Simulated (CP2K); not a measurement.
# InClF2 (SMILES [F][In]([F])[Cl]) at GFN1-xTB

What is the energy change on altering one bond length of InClF2 at GFN1-xTB? 

The calculation is run with CP2K 2026.2.

5 further runs of the same task are left out: 3 that didn't finish, 2 set aside as unsound or not needed. Runs told in other sessions of the task aren't counted.

### 1 The molecule

InClF2 has 4 atoms, charge 0, and is taken as a singlet. As SMILES, `[F][In]([F])[Cl]`. Geometry: relaxed at PBE0-D4/def2-TZVP.

Bond lengths: F1–In2 1.923 Å, In2–F3 1.923 Å, In2–Cl4 2.277 Å. Angles: F1–In2–F3 114.8°, F1–In2–Cl4 122.6°, F3–In2–Cl4 122.6°.

### 2 The energy at GFN1-xTB

molecule.xyz

```xyz
4

F      0.588200     0.614600     1.749600
In     0.046700    -0.040500     0.025100
F      0.831500    -1.720700    -0.482100
Cl    -1.410900     1.086300    -1.312800
```

gas.inp

```
&GLOBAL
  PROJECT gas
  RUN_TYPE ENERGY
  PRINT_LEVEL MEDIUM
&END GLOBAL

&FORCE_EVAL
  METHOD QS
  &DFT
    &QS
      METHOD XTB
      EPS_DEFAULT 1.0E-10
      &XTB
        GFN_TYPE 1
        CHECK_ATOMIC_CHARGES F
      &END XTB
    &END QS
    # no periodic images
    &POISSON
      PERIODIC NONE
      POISSON_SOLVER ANALYTIC
    &END POISSON
    # SCF settings
    &SCF
      SCF_GUESS ATOMIC
      EPS_SCF 1.0E-06
      MAX_SCF 150
      &DIAGONALIZATION
        ALGORITHM STANDARD
      &END DIAGONALIZATION
      &MIXING
        METHOD BROYDEN_MIXING
        ALPHA 0.2
        NBUFFER 8
      &END MIXING
    &END SCF
    # extra output
    &PRINT
      &MOMENTS
        PERIODIC F
        REFERENCE COM
        MAX_MOMENT 1
      &END MOMENTS
      &MO ON
        ENERGIES T
        OCCUPATION_NUMBERS T
        NDIGITS 6
        &EACH
          QS_SCF 0
        &END EACH
        ADD_LAST NUMERIC
      &END MO
      &HIRSHFELD OFF
      &END HIRSHFELD
    &END PRINT
  &END DFT
  &SUBSYS
    # vacuum box
    &CELL
      ABC 12.2 12.8 13.1
      PERIODIC NONE
    &END CELL
    &TOPOLOGY
      COORD_FILE_NAME molecule.xyz
      COORD_FILE_FORMAT XYZ
      &CENTER_COORDINATES
      &END CENTER_COORDINATES
    &END TOPOLOGY
  &END SUBSYS
&END FORCE_EVAL
```

Run with:

```console
$ OMP_NUM_THREADS=1 cp2k.psmp -i gas.inp -o gas.out
```

Log, cut to the lines that bear on the results:

```text
CP2K| version string:                                       CP2K version 2026.2
[...]
 GLOBAL| Method name                                                        CP2K
[...]
 GLOBAL| Run type                                                         ENERGY
[...]
                             - Atoms:                                          4
[...]
                             - Spherical basis functions:                     26
[...]
 Number of electrons:                                                         24
[...]
     1 NoMix/Diag. 0.20E+00    0.0     0.75358191       -15.9778817409 -1.60E+01
[...]
    21 Broy./Diag. 0.20E+00    0.0     0.00000023       -16.1219273178 -1.94E-06
  *** SCF run converged in    21 steps ***
[...]
 TB_DIPOLE| Moment [Debye]         -1.75267436       1.35457561      -1.60863499
 TB_DIPOLE| Derivative [a.u.]       0.00000000       0.00000000       0.00000000
[...]
 ENERGY| Total FORCE_EVAL ( QS ) energy [hartree]            -16.121927317766115
[...]
```

It took 0.34 s on 1 thread of Arm Neoverse V1, shared host.

### 3 The distorted shape, same level

molecule.xyz

```xyz
4

F     -0.039637     1.958754     2.155358
In    -0.581137     1.303654     0.430858
F      0.831500    -1.720700    -0.482100
Cl    -2.038737     2.430454    -0.907042
```

job.inp

```
&GLOBAL
  PROJECT_NAME job
  RUN_TYPE ENERGY
  PRINT_LEVEL MEDIUM
&END GLOBAL
&FORCE_EVAL
  METHOD QUICKSTEP
  &DFT
    &QS
      METHOD XTB
      EPS_DEFAULT 1.0E-10
      &XTB
        GFN_TYPE 1
        CHECK_ATOMIC_CHARGES F
      &END XTB
    &END QS
    &POISSON
      PERIODIC NONE
      POISSON_SOLVER ANALYTIC
    &END POISSON
    &SCF
      SCF_GUESS ATOMIC
      EPS_SCF 1.0E-06
      MAX_SCF 150
      &DIAGONALIZATION
        ALGORITHM STANDARD
      &END DIAGONALIZATION
      &MIXING
        METHOD BROYDEN_MIXING
        ALPHA 0.2
        NBUFFER 8
      &END MIXING
    &END SCF
    &PRINT
      &MOMENTS
        PERIODIC F
        REFERENCE COM
        MAX_MOMENT 1
      &END MOMENTS
      &MO ON
        ENERGIES T
        OCCUPATION_NUMBERS T
        NDIGITS 6
        &EACH
          QS_SCF 0
        &END EACH
        ADD_LAST NUMERIC
      &END MO
      &HIRSHFELD OFF
      &END HIRSHFELD
    &END PRINT
  &END DFT
  &SUBSYS
    &CELL
      ABC 12.9 14.2 13.1
      PERIODIC NONE
    &END CELL
    &TOPOLOGY
      COORD_FILE_NAME molecule.xyz
      COORD_FILE_FORMAT XYZ
      &CENTER_COORDINATES
      &END CENTER_COORDINATES
    &END TOPOLOGY
  &END SUBSYS
&END FORCE_EVAL
```

Run with:

```console
$ OMP_NUM_THREADS=1 cp2k.psmp -i job.inp -o job.out
```

Log, cut to the lines that bear on the results:

```text
CP2K| version string:                                       CP2K version 2026.2
[...]
 GLOBAL| Method name                                                        CP2K
[...]
 GLOBAL| Run type                                                         ENERGY
[...]
                             - Atoms:                                          4
[...]
                             - Spherical basis functions:                     26
[...]
 Number of electrons:                                                         24
[...]
     1 NoMix/Diag. 0.20E+00    0.0     1.99462934       -15.8148566305 -1.58E+01
[...]
   108 Broy./Diag. 0.20E+00    0.0     0.00000046       -16.0201081144 -1.02E-05
  *** SCF run converged in   108 steps ***
[...]
 TB_DIPOLE| Moment [Debye]         -3.72374567       5.06484964      -0.91759608
 TB_DIPOLE| Derivative [a.u.]       0.00000000       0.00000000       0.00000000
[...]
 ENERGY| Total FORCE_EVAL ( QS ) energy [hartree]            -16.020108114432453
[...]
```

Wall time 0.42 s (1 thread of Arm Neoverse V1, shared host).

### 4 Results

At GFN1-xTB:

```
                                                          quantity         value
                                         first shape: total energy  -16.12193 Eh
            first shape: dipole moment (from atomic charges alone)        2.74 D
                                          first shape: HOMO energy     -13.06 eV
                                    first shape: dispersion energy  -2.26 kJ/mol
                                     distorted shape: total energy  -16.02011 Eh
        distorted shape: dipole moment (from atomic charges alone)        6.35 D
                                      distorted shape: HOMO energy     -11.63 eV
                                distorted shape: dispersion energy  -2.26 kJ/mol
energy change with the In2–F3 bond stretched from 1.923 to 3.461 Å      2.771 eV
```

**Reading.** With the In2–F3 bond stretched from 1.923 to 3.461 Å the energy rises by 2.77 eV (267 kJ/mol). The first shape isn't relaxed at this level, so the change isn't measured from a minimum. A restricted reference can't describe the breaking bond well at this length. The dipole (first shape) comes from point charges on the atoms alone, without atomic dipoles, so it is partial. The dipole (distorted shape) comes from point charges on the atoms alone, without atomic dipoles, so it is partial.
